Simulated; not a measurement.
# TiBr2: from a guess to a relaxed structure, part 3 of 3

The task: take a trial cell of TiBr2 to zero force and stress.

DFT PBE, scalar-relativistic, plane waves, PAW. Earlier steps stand in the parts before.

## Step 4: Final relaxation

The end of the coarse run is made exact in the group found at a tolerance of 0.06 Å and reduced to its primitive cell.

The input, input.yaml:

```yaml
crystal:
  lattice:
    - [0.0, 3.3351653524, 3.3351653524]
    - [3.3351653524, 0.0, 3.3351653524]
    - [3.3351653524, 3.3351653524, 0.0]
  atoms:
    - { symbol: Ti, position: [0.5, 0.5, 0.5], spin: 1.85 }
    - { symbol: Br, position: [0.25, 0.25, 0.25] }
    - { symbol: Br, position: [0.75, 0.75, 0.75] }
basis:
  ecutwfc: 420
kpoints:
  mp_grid: { grid: [8, 8, 8] }
hamiltonian:
  xc: pbe
scf:
  occupations: { method: gaussian, width: 0.02 }
output:
  forces: true
  stress: true
  eigenvalues: true
  populations: true
magnetization:
  spin_polarized: true
relax:
  adjacent_minimum: "off"
  f_tol: 0.01
  max_steps: 80
  cell: { stress_tol: 0.05 }
```

Run with:

```bash
$ dft run input.yaml --threads 1 --pin off --max-ram 2560MiB --backend cpu --events-out ev --progress --plain --runs-dir out
```

What it wrote, shortened:

```text
Warning: RAYON_NUM_THREADS=1 ignored (pool sized by the plan → 1); use --threads N
[...]
Pseudopotentials: kind: paw
Pseudopotential: Ti, paw, valence charge 12, recommended cutoff 420 eV (normal), Ti.paw
Pseudopotential: Br, paw, valence charge 7, recommended cutoff 420 eV (normal), Br.paw
Functional definition: PBE
[...]
Crystal: 3 atoms, lattice volume = 74.196 Å³
[...]
  cell:  # Å, volume = 74.1963 Å³
    - [0.0, 3.3351653524, 3.3351653524]
    - [3.3351653524, 0.0, 3.3351653524]
    - [3.3351653524, 3.3351653524, 0.0]
  atoms:
    - { symbol: Ti, position: [0.5, 0.5, 0.5] }
    - { symbol: Br, position: [0.25, 0.25, 0.25] }
    - { symbol: Br, position: [0.7499999999999999, 0.7499999999999999, 0.7499999999999999] }
--- Löwdin populations: 3 sites ---
  site symbol       q [e]    m [muB]
     0     Ti     11.2893     2.0612
     1     Br      7.2911    -0.0542
     2     Br      7.2911    -0.0542
  spilling = 0.004941 (of n_electrons = 26.000000)
```

Wall time 10 s (1 thread of Arm Neoverse V2, shared host); peak memory 0.39 GiB.

Step by step:

```csv
step,energy from step 1 (eV/cell),largest force component (eV/Å),pressure (GPa),volume (Å³)
1,0.0000,0.0000,-0.04,74.20
2,0.0000,0.0000,-0.04,74.20
```

Step 1 is the start. Step 2 repeats the geometry before it on a plane-wave basis chosen anew for that cell, so its energy need not be comparable with the rows above.

Lengths and angles in the start's conventional setting:

|  | before | after | change |
| --- | --- | --- | --- |
| a (Å) | 6.670 | 6.670 | 0.0 % |
| b (Å) | 6.670 | 6.670 | 0.0 % |
| c (Å) | 6.670 | 6.670 | 0.0 % |
| volume (Å³/atom) | 24.73 | 24.73 | 0.0 % |
| shortest distance (Å) | 2.888 | 2.888 | 0.0 % |
| space group (0.01 Å) | Fm-3m | Fm-3m | same |

Forces and stress were held to the start's 48 operations: a distortion of lower symmetry was not tested.

By site:

```tsv
atom	moment in the atom's sphere (μB)	Löwdin electrons
Ti1	1.68	11.29
Br2	-0.03	7.29
Br3	-0.03	7.29
```

## Step 5: Variant: occupations.method tetrahedron, preconditioner kerker, width left out

Edit input.yaml of step 4 so:

```diff
@@ -16,14 +16,9 @@
 scf:
-  occupations: { method: gaussian, width: 0.02 }
+  occupations: { method: tetrahedron }
+  mixing: { preconditioner: kerker }
 output:
   forces: true
+  eigenvalues: true
   stress: true
-  eigenvalues: true
-  populations: true
 magnetization:
   spin_polarized: true
-relax:
-  adjacent_minimum: "off"
-  f_tol: 0.01
-  max_steps: 80
-  cell: { stress_tol: 0.05 }
```

Run with:

```bash
$ dft run input.yaml --threads 1 --pin off --max-ram 2560MiB --backend cpu --events-out ev --progress --plain --runs-dir out
```

What it wrote:

```text
Warning: output.forces, output.stress, relax.cell or npt_langevin: where a Kohn–Sham band that disperses or a degenerate level is filled in part under the method tetrahedron, the forces or the stress that this run publishes need not agree with its energy (scf.occupations.method in the input reference, under Limitations); prefer a smearing scheme for the forces or the stress
Warning: RAYON_NUM_THREADS=1 ignored (pool sized by the plan → 1); use --threads N
[... 9 set-up lines as earlier in the session ...]
Crystal: 3 atoms, lattice volume = 74.196 Å³
Basis set: ecut = 420 eV, 1459 PW (Γ), exchange–correlation on 64×64×64 points (8 copies of the dense FFT grid, shifted against one another)
Bands: 18, of which v1, the nominal top of the filled ones, is band 13 counted from 1 (12 counted from 0)
[... 1 set-up line as earlier in the session ...]
Space group: Fm-3m (ITA 225), of the structure as read, at distance tolerance 4.2e-5 Å
Magnetic group: BNS 225.116 (UNI 1618), of the structure as read, at distance tolerance 4.2e-5 Å
k-points: 29 of 512
[... 6 set-up lines as earlier in the session ...]
Starting moments: Σ|m| = 1.85 μB on 1 of 3 sites
[... 2 set-up lines as earlier in the session ...]
spin=Collinear: Kerker preconditioning applied to the charge; magnetization (m = ρ↑ − ρ↓) channel mixes plain (no charge-response kernel on spin).
SCF iter   1: F=—  HF=-8072.426378 eV  |F-HF|=—  |Δ(HF+E_count)|=         —  Δρ=1.25e-1 (↑1.25e-1 ↓6.80e-2)  dr2=4.87e1  dr2_m=6.98e-1  M=2.428 μB ∫|m|=3.235 μB  β_m=1.00  ethr=3.10e-3  ⟨swp⟩=6.2  Hψ=4737  notcnv=0
SCF iter   2: F=—  HF=-8068.228519 eV  |F-HF|=—  |Δ(HF+E_count)|=    4.20e0  Δρ=4.03e-2 (↑4.03e-2 ↓1.84e-2)  dr2=4.58e-1  dr2_m=4.08e-1  M=2.000 μB ∫|m|=2.267 μB  β_m=0.30  ethr=3.10e-3  ⟨swp⟩=3.2  Hψ=2828  notcnv=0  defer=32
SCF iter   3: F=—  HF=-8068.298968 eV  |F-HF|=—  |Δ(HF+E_count)|=   7.04e-2  Δρ=2.74e-2 (↑2.74e-2 ↓1.39e-2)  dr2=2.55e-1  dr2_m=1.95e-1  M=2.000 μB ∫|m|=2.262 μB  β_m=1.00  ethr=1.76e-3  ⟨swp⟩=2.0  Hψ=1516  notcnv=0  defer=32
SCF iter   4: F=—  HF=-8068.398730 eV  |F-HF|=—  |Δ(HF+E_count)|=   9.98e-2  Δρ=4.81e-3 (↑4.81e-3 ↓4.18e-3)  dr2=6.77e-2  dr2_m=7.53e-4  M=2.000 μB ∫|m|=2.232 μB  β_m=1.00  ethr=9.80e-4  ⟨swp⟩=2.5  Hψ=2300  notcnv=0  defer=32
SCF iter   5: F=—  HF=-8068.401075 eV  |F-HF|=—  |Δ(HF+E_count)|=   2.34e-3  Δρ=3.45e-3 (↑3.45e-3 ↓1.41e-3)  dr2=1.76e-2  dr2_m=1.92e-3  M=2.000 μB ∫|m|=2.191 μB  β_m=0.30  ethr=2.60e-4  ⟨swp⟩=2.8  Hψ=2122  notcnv=0  defer=32
SCF iter   6: F=—  HF=-8068.416121 eV  |F-HF|=—  |Δ(HF+E_count)|=   1.50e-2  Δρ=3.48e-3 (↑3.48e-3 ↓1.28e-3)  dr2=1.47e-2  dr2_m=1.56e-3  M=2.000 μB ∫|m|=2.183 μB  β_m=0.30  ethr=6.75e-5  ⟨swp⟩=2.0  Hψ=1502  notcnv=0  defer=32
SCF iter   7: F=—  HF=-8068.425496 eV  |F-HF|=—  |Δ(HF+E_count)|=   9.38e-3  Δρ=1.44e-3 (↑1.22e-3 ↓1.44e-3)  dr2=6.89e-3  dr2_m=9.87e-5  M=2.000 μB ∫|m|=2.193 μB  β_m=1.00  ethr=5.65e-5  ⟨swp⟩=3.0  Hψ=2225  notcnv=0  defer=32
SCF iter   8: F=—  HF=-8068.428148 eV  |F-HF|=—  |Δ(HF+E_count)|=   2.65e-3  Δρ=9.12e-4 (↑7.80e-4 ↓9.12e-4)  dr2=2.76e-3  dr2_m=1.44e-5  M=2.000 μB ∫|m|=2.186 μB  β_m=0.30  ethr=2.65e-5  ⟨swp⟩=2.0  Hψ=1478  notcnv=0  defer=32
SCF iter   9: F=—  HF=-8068.429981 eV  |F-HF|=—  |Δ(HF+E_count)|=   1.83e-3  Δρ=6.54e-4 (↑6.54e-4 ↓2.20e-4)  dr2=3.17e-4  dr2_m=1.11e-4  M=2.000 μB ∫|m|=2.178 μB  β_m=0.30  ethr=1.06e-5  ⟨swp⟩=3.1  Hψ=1793  notcnv=0  defer=32
SCF iter  10: F=—  HF=-8068.430800 eV  |F-HF|=—  |Δ(HF+E_count)|=   8.20e-4  Δρ=3.22e-4 (↑3.22e-4 ↓2.34e-4)  dr2=2.43e-5  dr2_m=4.46e-5  M=2.000 μB ∫|m|=2.178 μB  β_m=0.30  ethr=1.22e-6  ⟨swp⟩=2.8  Hψ=1678  notcnv=0  defer=32
SCF iter  11: F=—  HF=-8068.431305 eV  |F-HF|=—  |Δ(HF+E_count)|=   5.05e-4  Δρ=2.34e-4 (↑1.42e-4 ↓2.34e-4)  dr2=8.31e-6  dr2_m=2.29e-5  M=2.000 μB ∫|m|=2.177 μB  β_m=0.30  ethr=9.36e-8  ⟨swp⟩=3.2  Hψ=2291  notcnv=0  defer=31
SCF iter  12: F=—  HF=-8068.431518 eV  |F-HF|=—  |Δ(HF+E_count)|=   2.13e-4  Δρ=1.66e-4 (↑1.66e-4 ↓1.61e-4)  dr2=5.64e-7  dr2_m=1.79e-5  M=2.000 μB ∫|m|=2.176 μB  β_m=0.30  ethr=3.20e-8  ⟨swp⟩=2.8  Hψ=2115  notcnv=0  defer=31
Mixer restart at iter 12: flushing history
spin-set hold released at iteration 12 (site moments contracting): the magnetisation degrees of freedom join the quasi-Newton model from the next iteration; the mixer history was flushed
SCF iter  13: F=—  HF=-8068.431628 eV  |F-HF|=—  |Δ(HF+E_count)|=   1.10e-4  Δρ=1.36e-4 (↑1.36e-4 ↓1.24e-4)  dr2=5.50e-7  dr2_m=1.13e-5  M=2.000 μB ∫|m|=2.175 μB  β_m=0.65  ethr=2.17e-9  ⟨swp⟩=3.1  Hψ=2281  notcnv=0  defer=31
SCF iter  14: F=—  HF=-8068.431744 eV  |F-HF|=—  |Δ(HF+E_count)|=   1.16e-4  Δρ=1.86e-5 (↑1.86e-5 ↓1.79e-5)  dr2=6.44e-8  dr2_m=1.89e-7  M=2.000 μB ∫|m|=2.173 μB  β_m=0.75  ethr=2.12e-9  ⟨swp⟩=4.5  Hψ=2866  notcnv=0  defer=31
iter 15 did not close the SCF: its close was put off for a magnetic moment that had not settled (scf_convergence_deferred on its scf_iter line)
SCF iter  15: F=-8068.431750 eV  HF=-8068.431750 eV  |F-HF|=3.89e-8  |Δ(HF+E_count)|=   6.24e-6  Δρ=9.53e-6 (↑9.53e-6 ↓5.13e-6)  dr2=2.94e-8  dr2_m=3.29e-8  M=2.000 μB ∫|m|=2.173 μB  β_m=0.87  ethr=2.48e-10  ⟨swp⟩=7.0  Hψ=4029  notcnv=0
iter 16 met the thresholds in force, and the SCF goes on: an eigenvalue changes by 40.74 meV, over its tolerance of 10.00 meV (output.eigenvalues, Limitations)
SCF iter  16: F=-8068.431750 eV  HF=-8068.431750 eV  |F-HF|=5.37e-11  |Δ(HF+E_count)|=   6.47e-8  Δρ=2.53e-6 (↑2.53e-6 ↓1.37e-6)  dr2=6.76e-9  dr2_m=9.56e-10  M=2.000 μB ∫|m|=2.173 μB  β_m=0.78  ethr=1.13e-10  ⟨swp⟩=2.2  Hψ=3973  notcnv=0
SCF iter  17: F=-8068.431750 eV  HF=-8068.431750 eV  |F-HF|=1.93e-9  |Δ(HF+E_count)|=   3.16e-9  Δρ=5.28e-7 (↑5.28e-7 ↓3.73e-7)  dr2=3.50e-10  dr2_m=8.17e-11  M=2.000 μB ∫|m|=2.173 μB  ethr=2.60e-11  ⟨swp⟩=1.5  Hψ=3398  notcnv=0
SCF 1 converged in 17 iterations: F = -8068.431750 eV  dr2 = 3.50e-10
this state was not tested for a lower state beside it, because cold or Methfessel-Paxton smearing, or corrected tetrahedra, fill the levels in a way that the test cannot read (fill_not_monotonic; see scf.lower_state_search)
SCF converged after 17 iterations
an eigenvalue changed by more than its tolerance at an iteration that met the thresholds in force, so the SCF went on 1 time: the last check found none over its tolerance
Magnetization: 2.0000 μB (14.0000 up, 12.0000 down)
Absolute magnetization: 2.1722 μB (∫|ρ↑−ρ↓|, with the PAW one-centre terms)
Spin contamination: 0.0110 ħ² per cell (⟨S²⟩ above its minimum at these occupations)
Per-site moments (μB) at R_I (Å): [(1.6778865630021391, 1.1914393924125326), (-0.03201317540915401, 1.1914393924125328), (-0.032013175409154, 1.1914393924125326)]
Free energy (F): -8068.431750 eV
Harris-Foulkes:  -8068.431750 eV  (|F-HF|=1.93e-9)
Internal energy: -8068.431750 eV  (E = F + TS)
E sigma→0 (E₀):  -8068.431750 eV
Fermi energy:    7.545815 eV
--- Per-component energies (eV) ---
  E_band       = -231.442340
  E_kinetic    = 538.555041
  E_local      = -1577.977503  (includes V_loc(G=0)·N_el)
  E_nonlocal   = 154.101892
  E_hartree    = 589.511467
  E_xc         = -625.607883
  E_vxc        = -327.967996  (∫ρ·V_xc dr)
  E_paw        = -5543.292379  (= ΣΔE_a)
  E_vpaw       = -197.176420  (= ΣTr[D̂ρ^β])
  E_aug_tail   = 0.000099  (compensation charges beyond the density's cutoff)
  E_ewald      = -1603.722484
  E_smearing   = -0.000000  (= −TS)
  E_closure    = -0.000000  (closes the sum)
  Σ components = -8068.431750   (vs F -8068.431750, Δ=0.00e0)
--- Forces (eV/Å), atoms counted from 1 ---
  atom   1  Ti     0.00000000    -0.00000000     0.00000000
  atom   2  Br    -0.00000000    -0.00000000    -0.00000000
  atom   3  Br     0.00000000    -0.00000000     0.00000000
  max |Σ_I F_I| component: 2.78e-17 eV/Å
--- Stress (GPa, compression-positive) ---
       -0.037839       0.000000       0.000000
        0.000000      -0.037839      -0.000000
        0.000000      -0.000000      -0.037839
  P = ⅓ Tr σ = -0.0378 GPa (-0.378 kbar)
--- Band table (eV; the first three rows and the last of 58) ---
  k-point 0 ↑: bands = ["-50.1169", "-26.4133", "-26.4133", "-26.4133", "-9.2312", "-7.4819", "2.2221", "2.2221", "2.2221", "4.9261", "4.9261", "4.9261", "7.1340", "7.1340", "9.3201", "9.5935", "9.5935", "9.5935"]
  k-point 1 ↑: bands = ["-50.1169", "-26.4141", "-26.4134", "-26.4134", "-9.1636", "-7.5558", "2.2852", "2.2852", "2.3262", "4.5354", "4.7038", "4.7038", "7.2510", "7.2510", "9.2287", "9.4885", "9.4885", "9.8989"]
  k-point 2 ↑: bands = ["-50.1168", "-26.4159", "-26.4137", "-26.4137", "-8.9733", "-7.7573", "2.4677", "2.4677", "2.5586", "3.8152", "4.2270", "4.2270", "7.4019", "7.4019", "8.7286", "9.3578", "9.3578", "11.0436"]
  k-point 28 ↓: bands = ["-48.5710", "-24.8708", "-24.8708", "-24.8685", "-8.3479", "-8.3479", "1.3428", "1.5670", "3.3307", "3.3307", "5.1152", "5.6382", "9.3677", "9.3677", "9.6069", "9.6339", "9.8840", "12.5091"]
```

Run time: 7.8 s. Hardware: 1 thread of Arm Neoverse V2, shared host; peak memory 0.36 GiB.

```tsv
run	ending	energy change	pressure (GPa)	gap (eV)	abs. moment (μB)	force (eV/Å)	cycles	time
step 4	converged	0	0.0	0.89	2.17	0.00	-	10 s
variant	converged	0.0 meV/atom (σ→0)	0.0	0.89	2.17	0.00	17	7.8 s
```

The changed input (smearing and mixing) leaves the energy the same to the digits printed.

## Step 6: Results

What follows sums up all 3 parts. Changes of volume or cell count from the first structure of part 1.

```
                              quantity                                                                      value
symmetry at the end (tolerance 0.02 Å)                                                space group Fm-3m (No. 225)
                     conventional cell  a = 6.670 Å, b = 6.670 Å, c = 6.670 Å, α = 90.00°, β = 90.00°, γ = 90.00°
                                volume                                                              24.73 Å³/atom
              energy over the elements                                                              -0.80 eV/atom
                       gap on the mesh                                                                    0.89 eV
                          total moment                                                               2.00 μB/cell
```

In words: The space group Fm-3m (No. 225) is kept, and the volume per atom shrinks by 23.7 % from the first guess. It lies below the elements, which doesn't yet make it stable: competing phases were not computed in this session. No finished test with a distortion of lower symmetry is shown, so the end may be a saddle point. Other magnetic orders were not searched.
